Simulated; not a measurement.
**AcS (zincblende): from the first guess to the electronic structure**

Aim: bring AcS (zincblende) to zero pressure, then compute its bands, density of states and charges. The start comes from a prototype table, not from a measured structure.

Method: DFT PBE, scalar-relativistic, plane waves, PAW.

5 further runs of the same task are left out: 2 that didn't finish, 3 set aside as unsound or not needed.

**1. Starting point**

It takes space group F-43m (No. 216, cubic). The conventional cell has a = 7.000 Å, b = 7.000 Å, c = 7.000 Å, α = 90.00°, β = 90.00°, γ = 90.00°. Ac (site symmetry -43m) is surrounded by 4 S at 3.03 Å. S (site symmetry -43m) is surrounded by 4 Ac at 3.03 Å.

Structure file:

```cif
data_structure
_symmetry_space_group_name_H-M 'F-43m'
_symmetry_Int_Tables_number 216
_cell_length_a 7.0004
_cell_length_b 7.0004
_cell_length_c 7.0004
_cell_angle_alpha 90.000
_cell_angle_beta 90.000
_cell_angle_gamma 90.000
_cell_volume 343.05
loop_
_atom_site_label
_atom_site_type_symbol
_atom_site_symmetry_multiplicity
_atom_site_Wyckoff_symbol
_atom_site_fract_x
_atom_site_fract_y
_atom_site_fract_z
_atom_site_occupancy
Ac1 Ac 4 a 0.00000 0.00000 0.00000 1
S1 S 4 d 0.25000 0.25000 0.75000 1
```

**2. At the starting volume (PBE, 6×6×6 mesh)**

Contents of input.yaml:

```yaml
crystal:
  lattice:
    - [0.0, 3.5001795827, 3.5001795827]
    - [3.5001795827, 0.0, 3.5001795827]
    - [3.5001795827, 3.5001795827, 0.0]
  atoms:
    - { symbol: Ac, position: [0.0, 0.0, 0.0] }
    - { symbol: S, position: [0.25, 0.25, 0.25] }
basis:
  ecutwfc: 600
  ecutrho_ratio: 5
kpoints:
  mp_grid: { grid: [6, 6, 6] }
hamiltonian:
  xc: pbe
scf:
  occupations: { method: gaussian, width: 0.05 }
output:
  forces: true
  stress: true
  eigenvalues: true
```

Command:

```bash
dft run input.yaml --threads 2 --pin off --max-ram 3072MiB --backend cpu --events-out ev --progress --plain --runs-dir out
```

The log of the run, cut to the lines that bear on the results:

```text
Warning: RAYON_NUM_THREADS=2 ignored (pool sized by the plan → 2); use --threads N
[...]
Pseudopotentials: kind: paw
Pseudopotential: Ac, paw, valence charge 21, recommended cutoff 590 eV (normal), Ac.paw
Pseudopotential: S, paw, valence charge 6, recommended cutoff 420 eV (normal), S.paw
Functional definition: PBE
[...]
Crystal: 2 atoms, lattice volume = 85.763 Å³
Basis set: ecut = 600 eV, 2837 PW (Γ), exchange–correlation on 90×90×90 points (8 copies of the dense FFT grid, shifted against one another)
Bands: 18, of which v1, the nominal top of the filled ones, is band 14 counted from 1 (13 counted from 0)
Symmetry: 24 space group operations
Space group: F-43m (ITA 216), of the structure as read, at distance tolerance 4.4e-5 Å
k-points: 16 of 216 (time reversal used)
[...]
SCF iter   1: F=—  HF=-16939.800999 eV  |F-HF|=—  |Δ(HF+E_count)|=         —  Δρ=2.14e-2  dr2=5.93e-1  ethr=3.10e-3  ⟨swp⟩=10.1  Hψ=2137  notcnv=0
[...]
SCF iter   7: F=-16939.652888 eV  HF=-16939.652888 eV  |F-HF|=9.50e-9  |Δ(HF+E_count)|=   5.41e-7  Δρ=3.40e-6  dr2=7.76e-9  ethr=3.70e-10  ⟨swp⟩=11.5  Hψ=2059  notcnv=0
[...]
SCF converged after 7 iterations
Free energy (F): -16939.652888 eV
[...]
E sigma→0 (E₀):  -16939.650808 eV
Entropy (-TS):   -0.004161 eV (-2.080 meV/atom)
Fermi energy:    8.185667 eV
[...]
--- Forces (eV/Å), atoms counted from 1 ---
  atom   1  Ac     0.00000000    -0.00000000     0.00000000
  atom   2  S     -0.00000000     0.00000000    -0.00000000
[...]
--- Stress (GPa, compression-positive) ---
       -3.701841       0.000000      -0.000000
        0.000000      -3.701841      -0.000000
       -0.000000      -0.000000      -3.701841
  P = ⅓ Tr σ = -3.7018 GPa (-37.018 kbar)
--- Band table (eV; the first three rows and the last of 16) ---
  k-point 0: bands = ["-67.6968", "-67.6968", "-67.6814", "-67.6814", "-67.6814", "-28.4098", "-8.0336", "-8.0336", "-8.0336", "-5.3308", "3.8894", "3.8894", "3.8894", "6.8557", "9.6524", "9.6524", "10.8569", "10.8569"]
[...]
```

Wall time 2.4 s (2 threads of Arm Neoverse V1, shared host); peak memory 0.46 GiB.

Result: volume 42.882 Å³/atom, pressure -3.70 GPa, a metal on this mesh.

**3. Volume 41.823 Å³/atom (PBE, 6×6×6 mesh)**

input.yaml: that of step 2 with these lines changed.

```diff
@@ -2,5 +2,5 @@
   lattice:
-    - [0.0, 3.5001795827, 3.5001795827]
-    - [3.5001795827, 0.0, 3.5001795827]
-    - [3.5001795827, 3.5001795827, 0.0]
+    - [0.0, 3.4711458379, 3.4711458379]
+    - [3.4711458379, 0.0, 3.4711458379]
+    - [3.4711458379, 3.4711458379, 0.0]
   atoms:
```

Command:

```bash
dft run input.yaml --threads 2 --pin off --max-ram 3072MiB --backend cpu --events-out ev --progress --plain --runs-dir out
```

The log of the run, cut to the lines that bear on the results:

```text
Warning: RAYON_NUM_THREADS=2 ignored (pool sized by the plan → 2); use --threads N
[...]
[... 4 set-up lines as earlier in the session ...]
[...]
Crystal: 2 atoms, lattice volume = 83.647 Å³
Basis set: ecut = 600 eV, 2741 PW (Γ), exchange–correlation on 90×90×90 points (8 copies of the dense FFT grid, shifted against one another)
Bands: 18, of which v1, the nominal top of the filled ones, is band 14 counted from 1 (13 counted from 0)
[... 2 set-up lines as earlier in the session ...]
k-points: 16 of 216 (time reversal used)
[...]
SCF iter   1: F=—  HF=-16939.856602 eV  |F-HF|=—  |Δ(HF+E_count)|=         —  Δρ=2.18e-2  dr2=6.08e-1  ethr=3.10e-3  ⟨swp⟩=10.8  Hψ=2169  notcnv=0
[...]
SCF iter   7: F=-16939.697087 eV  HF=-16939.697087 eV  |F-HF|=8.48e-9  |Δ(HF+E_count)|=   5.47e-7  Δρ=3.08e-6  dr2=6.81e-9  ethr=3.70e-10  ⟨swp⟩=11.9  Hψ=2048  notcnv=0
[...]
SCF converged after 7 iterations
Free energy (F): -16939.697087 eV
[...]
E sigma→0 (E₀):  -16939.694971 eV
Entropy (-TS):   -0.004232 eV (-2.116 meV/atom)
Fermi energy:    8.450377 eV
[...]
--- Forces (eV/Å), atoms counted from 1 ---
  atom   1  Ac     0.00000000    -0.00000000     0.00000000
  atom   2  S     -0.00000000     0.00000000     0.00000000
[...]
--- Stress (GPa, compression-positive) ---
       -2.971088      -0.000000      -0.000000
       -0.000000      -2.971088       0.000000
       -0.000000       0.000000      -2.971088
  P = ⅓ Tr σ = -2.9711 GPa (-29.711 kbar)
--- Band table (eV; the first three rows and the last of 16) ---
  k-point 0: bands = ["-67.3374", "-67.3374", "-67.3221", "-67.3221", "-67.3221", "-28.0650", "-7.7033", "-7.7033", "-7.7033", "-5.1421", "4.0774", "4.0774", "4.0774", "7.1255", "9.9359", "9.9359", "11.1572", "11.1572"]
[...]
```

Run time: 2.3 s. Hardware: 2 threads of Arm Neoverse V1, shared host; peak memory 0.46 GiB.

Read off: volume 41.823 Å³/atom, pressure -2.97 GPa, a metal on this mesh.

**4. Volume 39.732 Å³/atom (PBE, 6×6×6 mesh)**

input.yaml: that of step 3 with these lines changed.

```diff
@@ -2,5 +2,5 @@
   lattice:
-    - [0.0, 3.4711458379, 3.4711458379]
-    - [3.4711458379, 0.0, 3.4711458379]
-    - [3.4711458379, 3.4711458379, 0.0]
+    - [0.0, 3.4123014897, 3.4123014897]
+    - [3.4123014897, 0.0, 3.4123014897]
+    - [3.4123014897, 3.4123014897, 0.0]
   atoms:
```

Command:

```bash
dft run input.yaml --threads 2 --pin off --max-ram 3072MiB --backend cpu --events-out ev --progress --plain --runs-dir out
```

The log of the run, cut to the lines that bear on the results:

```text
Warning: RAYON_NUM_THREADS=2 ignored (pool sized by the plan → 2); use --threads N
[...]
[... 4 set-up lines as earlier in the session ...]
[...]
Crystal: 2 atoms, lattice volume = 79.464 Å³
Basis set: ecut = 600 eV, 2685 PW (Γ), exchange–correlation on 90×90×90 points (8 copies of the dense FFT grid, shifted against one another)
Bands: 18, of which v1, the nominal top of the filled ones, is band 14 counted from 1 (13 counted from 0)
[... 1 set-up line as earlier in the session ...]
Space group: F-43m (ITA 216), of the structure as read, at distance tolerance 4.3e-5 Å
k-points: 16 of 216 (time reversal used)
[...]
SCF iter   1: F=—  HF=-16939.934016 eV  |F-HF|=—  |Δ(HF+E_count)|=         —  Δρ=2.24e-2  dr2=6.34e-1  ethr=3.10e-3  ⟨swp⟩=10.9  Hψ=2162  notcnv=0
[...]
SCF iter   7: F=-16939.751906 eV  HF=-16939.751906 eV  |F-HF|=3.67e-9  |Δ(HF+E_count)|=   4.86e-7  Δρ=3.21e-6  dr2=4.42e-9  ethr=3.70e-10  ⟨swp⟩=11.1  Hψ=1950  notcnv=0
[...]
SCF converged after 7 iterations
Free energy (F): -16939.751906 eV
[...]
E sigma→0 (E₀):  -16939.750257 eV
Entropy (-TS):   -0.003298 eV (-1.649 meV/atom)
Fermi energy:    8.998401 eV
[...]
--- Forces (eV/Å), atoms counted from 1 ---
  atom   1  Ac     0.00000000    -0.00000000    -0.00000000
  atom   2  S     -0.00000000     0.00000000     0.00000000
[...]
--- Stress (GPa, compression-positive) ---
       -1.128082       0.000000      -0.000000
        0.000000      -1.128082      -0.000000
       -0.000000       0.000000      -1.128082
  P = ⅓ Tr σ = -1.1281 GPa (-11.281 kbar)
--- Band table (eV; the first three rows and the last of 16) ---
  k-point 0: bands = ["-66.5850", "-66.5850", "-66.5701", "-66.5701", "-66.5701", "-27.3462", "-7.0152", "-7.0152", "-7.0152", "-4.7354", "4.4808", "4.4808", "4.4808", "7.6943", "10.5296", "10.5296", "11.7834", "11.7834"]
[...]
```

It took 2.1 s on 2 threads of Arm Neoverse V1, shared host; peak memory 0.45 GiB.

Result: volume 39.732 Å³/atom, pressure -1.13 GPa, metallic.

**5. Stepping to 38.697 Å³/atom (PBE, 6×6×6 mesh)**

input.yaml: that of step 4 with these lines changed.

```diff
@@ -2,5 +2,5 @@
   lattice:
-    - [0.0, 3.4123014897, 3.4123014897]
-    - [3.4123014897, 0.0, 3.4123014897]
-    - [3.4123014897, 3.4123014897, 0.0]
+    - [0.0, 3.3824011001, 3.3824011001]
+    - [3.3824011001, 0.0, 3.3824011001]
+    - [3.3824011001, 3.3824011001, 0.0]
   atoms:
```

Command:

```bash
dft run input.yaml --threads 2 --pin off --max-ram 3072MiB --backend cpu --events-out ev --progress --plain --runs-dir out
```

The log of the run, cut to the lines that bear on the results:

```text
Warning: RAYON_NUM_THREADS=2 ignored (pool sized by the plan → 2); use --threads N
[...]
[... 4 set-up lines as earlier in the session ...]
[...]
Crystal: 2 atoms, lattice volume = 77.394 Å³
Basis set: ecut = 600 eV, 2637 PW (Γ), exchange–correlation on 90×90×90 points (8 copies of the dense FFT grid, shifted against one another)
Bands: 18, of which v1, the nominal top of the filled ones, is band 14 counted from 1 (13 counted from 0)
[... 2 set-up lines as earlier in the session ...]
k-points: 16 of 216 (time reversal used)
[...]
SCF iter   1: F=—  HF=-16939.952711 eV  |F-HF|=—  |Δ(HF+E_count)|=         —  Δρ=2.28e-2  dr2=6.47e-1  ethr=3.10e-3  ⟨swp⟩=10.8  Hψ=2164  notcnv=0
[...]
SCF iter   7: F=-16939.759234 eV  HF=-16939.759234 eV  |F-HF|=2.31e-9  |Δ(HF+E_count)|=   4.13e-7  Δρ=3.30e-6  dr2=4.68e-9  ethr=3.70e-10  ⟨swp⟩=11.1  Hψ=1947  notcnv=0
[...]
SCF converged after 7 iterations
Free energy (F): -16939.759234 eV
[...]
E sigma→0 (E₀):  -16939.757658 eV
Entropy (-TS):   -0.003152 eV (-1.576 meV/atom)
Fermi energy:    9.283969 eV
[...]
--- Forces (eV/Å), atoms counted from 1 ---
  atom   1  Ac     0.00000000     0.00000000    -0.00000000
  atom   2  S     -0.00000000     0.00000000    -0.00000000
[...]
--- Stress (GPa, compression-positive) ---
        0.021640       0.000000      -0.000000
       -0.000000       0.021640      -0.000000
       -0.000000      -0.000000       0.021640
  P = ⅓ Tr σ = 0.0216 GPa (0.216 kbar)
--- Band table (eV; the first three rows and the last of 16) ---
  k-point 0: bands = ["-66.1900", "-66.1900", "-66.1752", "-66.1752", "-66.1752", "-26.9704", "-6.6556", "-6.6556", "-6.6556", "-4.5154", "4.6978", "4.6978", "4.6978", "7.9950", "10.8418", "10.8418", "12.1110", "12.1110"]
[...]
```

Run time: 2 s. Hardware: 2 threads of Arm Neoverse V1, shared host; peak memory 0.44 GiB.

Result: volume 38.697 Å³/atom, pressure 0.02 GPa, metallic.

**6. The same volume on a finer mesh**

input.yaml: that of step 5 with these lines changed.

```diff
@@ -12,3 +12,3 @@
 kpoints:
-  mp_grid: { grid: [6, 6, 6] }
+  mp_grid: { grid: [10, 10, 10] }
 hamiltonian:
```

Command:

```bash
dft run input.yaml --threads 2 --pin off --max-ram 3072MiB --backend cpu --events-out ev --progress --plain --runs-dir out
```

The log of the run, cut to the lines that bear on the results:

```text
Warning: RAYON_NUM_THREADS=2 ignored (pool sized by the plan → 2); use --threads N
[...]
[... 4 set-up lines as earlier in the session ...]
[...]
Crystal: 2 atoms, lattice volume = 77.394 Å³
Basis set: ecut = 600 eV, 2637 PW (Γ), exchange–correlation on 90×90×90 points (8 copies of the dense FFT grid, shifted against one another)
Bands: 18, of which v1, the nominal top of the filled ones, is band 14 counted from 1 (13 counted from 0)
[... 2 set-up lines as earlier in the session ...]
k-points: 47 of 1000 (time reversal used)
[...]
SCF iter   1: F=—  HF=-16939.943025 eV  |F-HF|=—  |Δ(HF+E_count)|=         —  Δρ=2.28e-2  dr2=6.51e-1  ethr=3.10e-3  ⟨swp⟩=10.6  Hψ=6365  notcnv=0
[...]
SCF iter   7: F=-16939.747986 eV  HF=-16939.747986 eV  |F-HF|=3.35e-9  |Δ(HF+E_count)|=   4.81e-7  Δρ=3.40e-6  dr2=5.32e-9  ethr=3.70e-10  ⟨swp⟩=11.6  Hψ=5916  notcnv=0
[...]
SCF converged after 7 iterations
Free energy (F): -16939.747986 eV
[...]
E sigma→0 (E₀):  -16939.746270 eV
Entropy (-TS):   -0.003433 eV (-1.716 meV/atom)
Fermi energy:    9.219375 eV
[...]
--- Forces (eV/Å), atoms counted from 1 ---
  atom   1  Ac     0.00000000     0.00000000     0.00000000
  atom   2  S     -0.00000000     0.00000000     0.00000000
[...]
--- Stress (GPa, compression-positive) ---
        0.033118       0.000000      -0.000000
        0.000000       0.033118      -0.000000
       -0.000000      -0.000000       0.033118
  P = ⅓ Tr σ = 0.0331 GPa (0.331 kbar)
--- Band table (eV; the first three rows and the last of 47) ---
  k-point 0: bands = ["-66.1882", "-66.1882", "-66.1734", "-66.1734", "-66.1734", "-26.9690", "-6.6545", "-6.6545", "-6.6545", "-4.5130", "4.6996", "4.6996", "4.6996", "7.9947", "10.8426", "10.8426", "12.1116", "12.1116"]
[...]
```

Run time: 5.1 s. Hardware: 2 threads of Arm Neoverse V1, shared host; peak memory 0.49 GiB.

This gives: volume 38.697 Å³/atom, pressure 0.03 GPa, no gap.

**7. Stepping to 38.852 Å³/atom**

input.yaml: that of step 6 with these lines changed.

```diff
@@ -2,5 +2,5 @@
   lattice:
-    - [0.0, 3.3824011001, 3.3824011001]
-    - [3.3824011001, 0.0, 3.3824011001]
-    - [3.3824011001, 3.3824011001, 0.0]
+    - [0.0, 3.3869049684, 3.3869049684]
+    - [3.3869049684, 0.0, 3.3869049684]
+    - [3.3869049684, 3.3869049684, 0.0]
   atoms:
```

Command:

```bash
dft run input.yaml --threads 2 --pin off --max-ram 3072MiB --backend cpu --events-out ev --progress --plain --runs-dir out
```

The log of the run, cut to the lines that bear on the results:

```text
Warning: RAYON_NUM_THREADS=2 ignored (pool sized by the plan → 2); use --threads N
[...]
[... 4 set-up lines as earlier in the session ...]
[...]
Crystal: 2 atoms, lattice volume = 77.703 Å³
Basis set: ecut = 600 eV, 2637 PW (Γ), exchange–correlation on 90×90×90 points (8 copies of the dense FFT grid, shifted against one another)
Bands: 18, of which v1, the nominal top of the filled ones, is band 14 counted from 1 (13 counted from 0)
[... 2 set-up lines as earlier in the session ...]
k-points: 47 of 1000 (time reversal used)
[...]
SCF iter   1: F=—  HF=-16939.941145 eV  |F-HF|=—  |Δ(HF+E_count)|=         —  Δρ=2.28e-2  dr2=6.49e-1  ethr=3.10e-3  ⟨swp⟩=10.6  Hψ=6389  notcnv=0
[...]
SCF iter   7: F=-16939.747879 eV  HF=-16939.747879 eV  |F-HF|=3.65e-9  |Δ(HF+E_count)|=   4.74e-7  Δρ=3.49e-6  dr2=5.56e-9  ethr=3.70e-10  ⟨swp⟩=11.4  Hψ=5878  notcnv=0
[...]
SCF converged after 7 iterations
Free energy (F): -16939.747879 eV
[...]
E sigma→0 (E₀):  -16939.746120 eV
Entropy (-TS):   -0.003517 eV (-1.758 meV/atom)
Fermi energy:    9.175522 eV
[...]
--- Forces (eV/Å), atoms counted from 1 ---
  atom   1  Ac     0.00000000    -0.00000000    -0.00000000
  atom   2  S     -0.00000000     0.00000000     0.00000000
[...]
--- Stress (GPa, compression-positive) ---
       -0.143504       0.000000      -0.000000
        0.000000      -0.143504      -0.000000
       -0.000000      -0.000000      -0.143504
  P = ⅓ Tr σ = -0.1435 GPa (-1.435 kbar)
--- Band table (eV; the first three rows and the last of 47) ---
  k-point 0: bands = ["-66.2489", "-66.2489", "-66.2339", "-66.2339", "-66.2339", "-27.0267", "-6.7096", "-6.7096", "-6.7096", "-4.5466", "4.6665", "4.6665", "4.6665", "7.9487", "10.7948", "10.7948", "12.0615", "12.0615"]
[...]
```

Run time: 5 s. Hardware: 2 threads of Arm Neoverse V1, shared host; peak memory 0.5 GiB.

Read off: volume 38.852 Å³/atom, pressure -0.14 GPa, metallic.

**8. Volume 38.726 Å³/atom**

input.yaml: that of step 7 with these lines changed.

```diff
@@ -2,5 +2,5 @@
   lattice:
-    - [0.0, 3.3869049684, 3.3869049684]
-    - [3.3869049684, 0.0, 3.3869049684]
-    - [3.3869049684, 3.3869049684, 0.0]
+    - [0.0, 3.3832390213, 3.3832390213]
+    - [3.3832390213, 0.0, 3.3832390213]
+    - [3.3832390213, 3.3832390213, 0.0]
   atoms:
```

Command:

```bash
dft run input.yaml --threads 2 --pin off --max-ram 3072MiB --backend cpu --events-out ev --progress --plain --runs-dir out
```

The log of the run, cut to the lines that bear on the results:

```text
Warning: RAYON_NUM_THREADS=2 ignored (pool sized by the plan → 2); use --threads N
[...]
[... 4 set-up lines as earlier in the session ...]
[...]
Crystal: 2 atoms, lattice volume = 77.451 Å³
Basis set: ecut = 600 eV, 2637 PW (Γ), exchange–correlation on 90×90×90 points (8 copies of the dense FFT grid, shifted against one another)
Bands: 18, of which v1, the nominal top of the filled ones, is band 14 counted from 1 (13 counted from 0)
[... 2 set-up lines as earlier in the session ...]
k-points: 47 of 1000 (time reversal used)
[...]
SCF iter   1: F=—  HF=-16939.942708 eV  |F-HF|=—  |Δ(HF+E_count)|=         —  Δρ=2.28e-2  dr2=6.51e-1  ethr=3.10e-3  ⟨swp⟩=10.6  Hψ=6367  notcnv=0
[...]
SCF iter   7: F=-16939.747992 eV  HF=-16939.747992 eV  |F-HF|=3.32e-9  |Δ(HF+E_count)|=   4.65e-7  Δρ=3.45e-6  dr2=5.59e-9  ethr=3.70e-10  ⟨swp⟩=11.4  Hψ=5914  notcnv=0
[...]
SCF converged after 7 iterations
Free energy (F): -16939.747992 eV
[...]
E sigma→0 (E₀):  -16939.746268 eV
Entropy (-TS):   -0.003448 eV (-1.724 meV/atom)
Fermi energy:    9.211208 eV
[...]
--- Forces (eV/Å), atoms counted from 1 ---
  atom   1  Ac     0.00000000     0.00000000    -0.00000000
  atom   2  S     -0.00000000     0.00000000    -0.00000000
[...]
--- Stress (GPa, compression-positive) ---
       -0.000016       0.000000      -0.000000
        0.000000      -0.000016      -0.000000
       -0.000000      -0.000000      -0.000016
  P = ⅓ Tr σ = -0.0000 GPa (-0.000 kbar)
--- Band table (eV; the first three rows and the last of 47) ---
  k-point 0: bands = ["-66.1995", "-66.1995", "-66.1846", "-66.1846", "-66.1846", "-26.9797", "-6.6648", "-6.6648", "-6.6648", "-4.5193", "4.6934", "4.6934", "4.6934", "7.9862", "10.8337", "10.8337", "12.1022", "12.1022"]
[...]
```

Wall time 5 s (2 threads of Arm Neoverse V1, shared host); peak memory 0.5 GiB.

Read off: volume 38.726 Å³/atom, pressure 0.00 GPa, no gap.

**9. The volume search in one table**

```
step  level      mesh  relaxed  volume (Å³/atom)  pressure (GPa)
   2    PBE     6×6×6  nothing            42.882           -3.70
   3    PBE     6×6×6  nothing            41.823           -2.97
   4    PBE     6×6×6  nothing            39.732           -1.13
   5    PBE     6×6×6  nothing            38.697            0.02
   6    PBE  10×10×10  nothing            38.697            0.03
   7    PBE  10×10×10  nothing            38.852           -0.14
   8    PBE  10×10×10  nothing            38.726            0.00
```

How the cell compares, before and after:

| cell as typed | before | after | change |
| --- | --- | --- | --- |
| a (Å) | 4.950 | 4.785 | -3.3 % |
| b (Å) | 4.950 | 4.785 | -3.3 % |
| c (Å) | 4.950 | 4.785 | -3.3 % |
| volume (Å³/atom) | 42.882 | 38.726 | -9.7 % |
| shortest distance (Å) | 3.031 | 2.930 | -3.3 % |
| space group | F-43m | F-43m | same |

[end of part 1 of 2]
